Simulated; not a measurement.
# Se started on an O site in orthorhombic Pca2_1 HfO2, 96 atoms, charge 0

Wanted: geometry and frontier levels of the defect cell, compared across PBEsol and HSE06.

Method: density functional theory, PAW datasets, plane waves.

### 1 Starting point

96 atoms (32 Hf, 63 O, 1 Se); a = 10.457 Å, b = 10.035 Å, c = 10.083 Å, α = 90.00°, β = 90.00°, γ = 90.00°. All atoms were shaken off their sites by about 0.02 Å along each axis. Defect site 1: (0.617, 0.270, 0.500).

The runs, in order: (2) PBEsol relaxation at the single k point (¼, ¼, ¼), on 1 × NVIDIA GB200 with 8 threads of Arm Neoverse-V2; (3) HSE06 single point at the single k point (¼, ¼, ¼), on 1 × NVIDIA GB200 with 8 threads of Arm Neoverse-V2.

### 2 Relaxation of the positions (PBEsol)

File in.yaml:

```yaml
crystal:
  lattice:
    - [10.456577, 0.000000, 0.000000]
    - [0.000000, 10.034553, 0.000000]
    - [0.000000, 0.000000, 10.083143]
  atoms:
    - { symbol: Hf, position: [0.016089, 0.134915, 0.122569] }
    - { symbol: Hf, position: [0.013477, 0.133229, 0.626864] }
    - { symbol: Hf, position: [0.016271, 0.632986, 0.121370] }
    - { symbol: Hf, position: [0.016766, 0.635166, 0.623734] }
    - { symbol: Hf, position: [0.517176, 0.134191, 0.126437] }
    - { symbol: Hf, position: [0.515247, 0.133643, 0.621641] }
    - { symbol: Hf, position: [0.514734, 0.630684, 0.123169] }
    - { symbol: Hf, position: [0.515457, 0.629640, 0.629694] }
    - { symbol: Hf, position: [0.484650, 0.363846, 0.374870] }
    - { symbol: Hf, position: [0.481488, 0.368261, 0.875491] }
    - { symbol: Hf, position: [0.484269, 0.868713, 0.368561] }
    - { symbol: Hf, position: [0.482623, 0.864551, 0.874103] }
    - { symbol: Hf, position: [0.989304, 0.367066, 0.375154] }
    - { symbol: Hf, position: [0.983802, 0.367018, 0.872729] }
    - { symbol: Hf, position: [0.983902, 0.866377, 0.374163] }
    - { symbol: Hf, position: [0.984255, 0.870104, 0.874865] }
    - { symbol: Hf, position: [0.267355, 0.366316, 0.124418] }
    - { symbol: Hf, position: [0.267569, 0.368002, 0.623024] }
    - { symbol: Hf, position: [0.264656, 0.871131, 0.123580] }
    - { symbol: Hf, position: [0.268295, 0.867402, 0.624298] }
    - { symbol: Hf, position: [0.767178, 0.365605, 0.123294] }
    - { symbol: Hf, position: [0.768120, 0.362715, 0.623694] }
    - { symbol: Hf, position: [0.765520, 0.868551, 0.126178] }
    - { symbol: Hf, position: [0.768556, 0.865876, 0.625977] }
    - { symbol: Hf, position: [0.237473, 0.136173, 0.374203] }
    - { symbol: Hf, position: [0.232871, 0.132449, 0.871651] }
    - { symbol: Hf, position: [0.231962, 0.632182, 0.372041] }
    - { symbol: Hf, position: [0.231995, 0.629430, 0.875203] }
    - { symbol: Hf, position: [0.735002, 0.134265, 0.375417] }
    - { symbol: Hf, position: [0.734912, 0.132893, 0.875147] }
    - { symbol: Hf, position: [0.731881, 0.633782, 0.371917] }
    - { symbol: Hf, position: [0.731585, 0.632909, 0.870270] }
    - { symbol: O, position: [0.182507, 0.034378, 0.051985] }
    - { symbol: O, position: [0.183192, 0.036263, 0.556270] }
    - { symbol: O, position: [0.181637, 0.537087, 0.056139] }
    - { symbol: O, position: [0.183739, 0.535588, 0.556689] }
    - { symbol: O, position: [0.684959, 0.035591, 0.053387] }
    - { symbol: O, position: [0.684020, 0.037699, 0.553663] }
    - { symbol: O, position: [0.683061, 0.535809, 0.053603] }
    - { symbol: O, position: [0.683516, 0.533984, 0.558846] }
    - { symbol: O, position: [0.317450, 0.464448, 0.306821] }
    - { symbol: O, position: [0.318117, 0.465850, 0.809530] }
    - { symbol: O, position: [0.315012, 0.961636, 0.302771] }
    - { symbol: O, position: [0.316237, 0.961130, 0.806300] }
    - { symbol: O, position: [0.816353, 0.466812, 0.306380] }
    - { symbol: O, position: [0.815835, 0.463335, 0.801841] }
    - { symbol: O, position: [0.813428, 0.964027, 0.307576] }
    - { symbol: O, position: [0.818115, 0.962097, 0.804113] }
    - { symbol: O, position: [0.433528, 0.466728, 0.052934] }
    - { symbol: O, position: [0.434200, 0.466773, 0.552290] }
    - { symbol: O, position: [0.432953, 0.965487, 0.055805] }
    - { symbol: O, position: [0.438382, 0.967671, 0.554070] }
    - { symbol: O, position: [0.936020, 0.462593, 0.055045] }
    - { symbol: O, position: [0.934025, 0.468213, 0.556583] }
    - { symbol: O, position: [0.931946, 0.965970, 0.053466] }
    - { symbol: O, position: [0.933132, 0.964825, 0.557130] }
    - { symbol: O, position: [0.066810, 0.040994, 0.305228] }
    - { symbol: O, position: [0.066243, 0.037992, 0.806714] }
    - { symbol: O, position: [0.064945, 0.535463, 0.306860] }
    - { symbol: O, position: [0.066895, 0.534321, 0.806933] }
    - { symbol: O, position: [0.568405, 0.039135, 0.303387] }
    - { symbol: O, position: [0.564244, 0.037492, 0.805093] }
    - { symbol: O, position: [0.568614, 0.535546, 0.301126] }
    - { symbol: O, position: [0.567359, 0.537506, 0.804941] }
    - { symbol: O, position: [0.382065, 0.232834, 0.249345] }
    - { symbol: O, position: [0.385145, 0.225913, 0.750376] }
    - { symbol: O, position: [0.381562, 0.732972, 0.248558] }
    - { symbol: O, position: [0.385171, 0.732383, 0.749468] }
    - { symbol: O, position: [0.882106, 0.230534, 0.248502] }
    - { symbol: O, position: [0.880736, 0.232931, 0.750002] }
    - { symbol: O, position: [0.881526, 0.730321, 0.246420] }
    - { symbol: O, position: [0.885740, 0.728273, 0.744218] }
    - { symbol: O, position: [0.133088, 0.271630, 0.248207] }
    - { symbol: O, position: [0.134632, 0.272186, 0.751912] }
    - { symbol: O, position: [0.130918, 0.776456, 0.252133] }
    - { symbol: O, position: [0.137067, 0.770266, 0.747120] }
    - { symbol: O, position: [0.631153, 0.273333, 0.251258] }
    - { symbol: O, position: [0.631947, 0.268341, 0.749430] }
    - { symbol: O, position: [0.634725, 0.770233, 0.248069] }
    - { symbol: O, position: [0.629464, 0.773439, 0.749058] }
    - { symbol: O, position: [0.118084, 0.268454, 0.501329] }
    - { symbol: O, position: [0.112338, 0.270204, 0.000607] }
    - { symbol: O, position: [0.116480, 0.772558, 0.498886] }
    - { symbol: O, position: [0.116728, 0.769361, 0.996665] }
    - { symbol: O, position: [0.614543, 0.270641, 0.997232] }
    - { symbol: O, position: [0.617767, 0.768432, 0.498669] }
    - { symbol: O, position: [0.616590, 0.769956, 0.002692] }
    - { symbol: O, position: [0.362211, 0.232226, 0.501139] }
    - { symbol: O, position: [0.366366, 0.230863, 0.999834] }
    - { symbol: O, position: [0.366239, 0.733631, 0.499815] }
    - { symbol: O, position: [0.367954, 0.730178, 0.000778] }
    - { symbol: O, position: [0.869831, 0.230754, 0.499661] }
    - { symbol: O, position: [0.865317, 0.228744, 0.002250] }
    - { symbol: O, position: [0.868069, 0.730728, 0.498885] }
    - { symbol: O, position: [0.867612, 0.729154, 0.002101] }
    - { symbol: Se, position: [0.617621, 0.270187, 0.500937] }
  symmetry: { detect: false }
kpoints:
  mp_grid: { grid: [1, 1, 1], shift: [0.25, 0.25, 0.25] }
hamiltonian:
  xc: pbesol
scf:
  occupations: { method: fermi_dirac, width: 0.01 }
relax:
  f_tol: 0.03
  max_steps: 80
  escape_saddle: false
  adjacent_minimum: "off"
output:
  forces: true
  eigenvalues: true
  populations: true
```

On the command line:

```console
$ dft run in.yaml --threads 8 --pin off --max-ram 118750MiB --runs-dir r --events-out ev --progress --plain --backend cuda --devices 0, --max-vram 170GiB
```

The runs that follow: HSE06 on the final geometry.

Before running it: what results should come out? Wanted: for each run, top filled to lowest empty.

**Answer**, as computed:

```
             level         time  top filled to lowest empty (eV)
PBEsol, relaxation  8.6 s (GPU)                             3.20
             HSE06   53 s (GPU)                             4.58
```

```
     quantity                             value
   relaxation  8 recorded steps, 6.72 eV gained
largest shift                      0.51 Å (Hf6)
```

Relaxation gains 6.72 eV, with shifts up to 0.51 Å (Hf6). At the same k points, PBEsol gives a spacing 1.38 eV smaller than the 4.58 eV of HSE06. In a defect cell this spacing can involve defect levels, so it need not be the gap. Spin–orbit coupling is left out, which matters for the band edges of the heavier elements here.
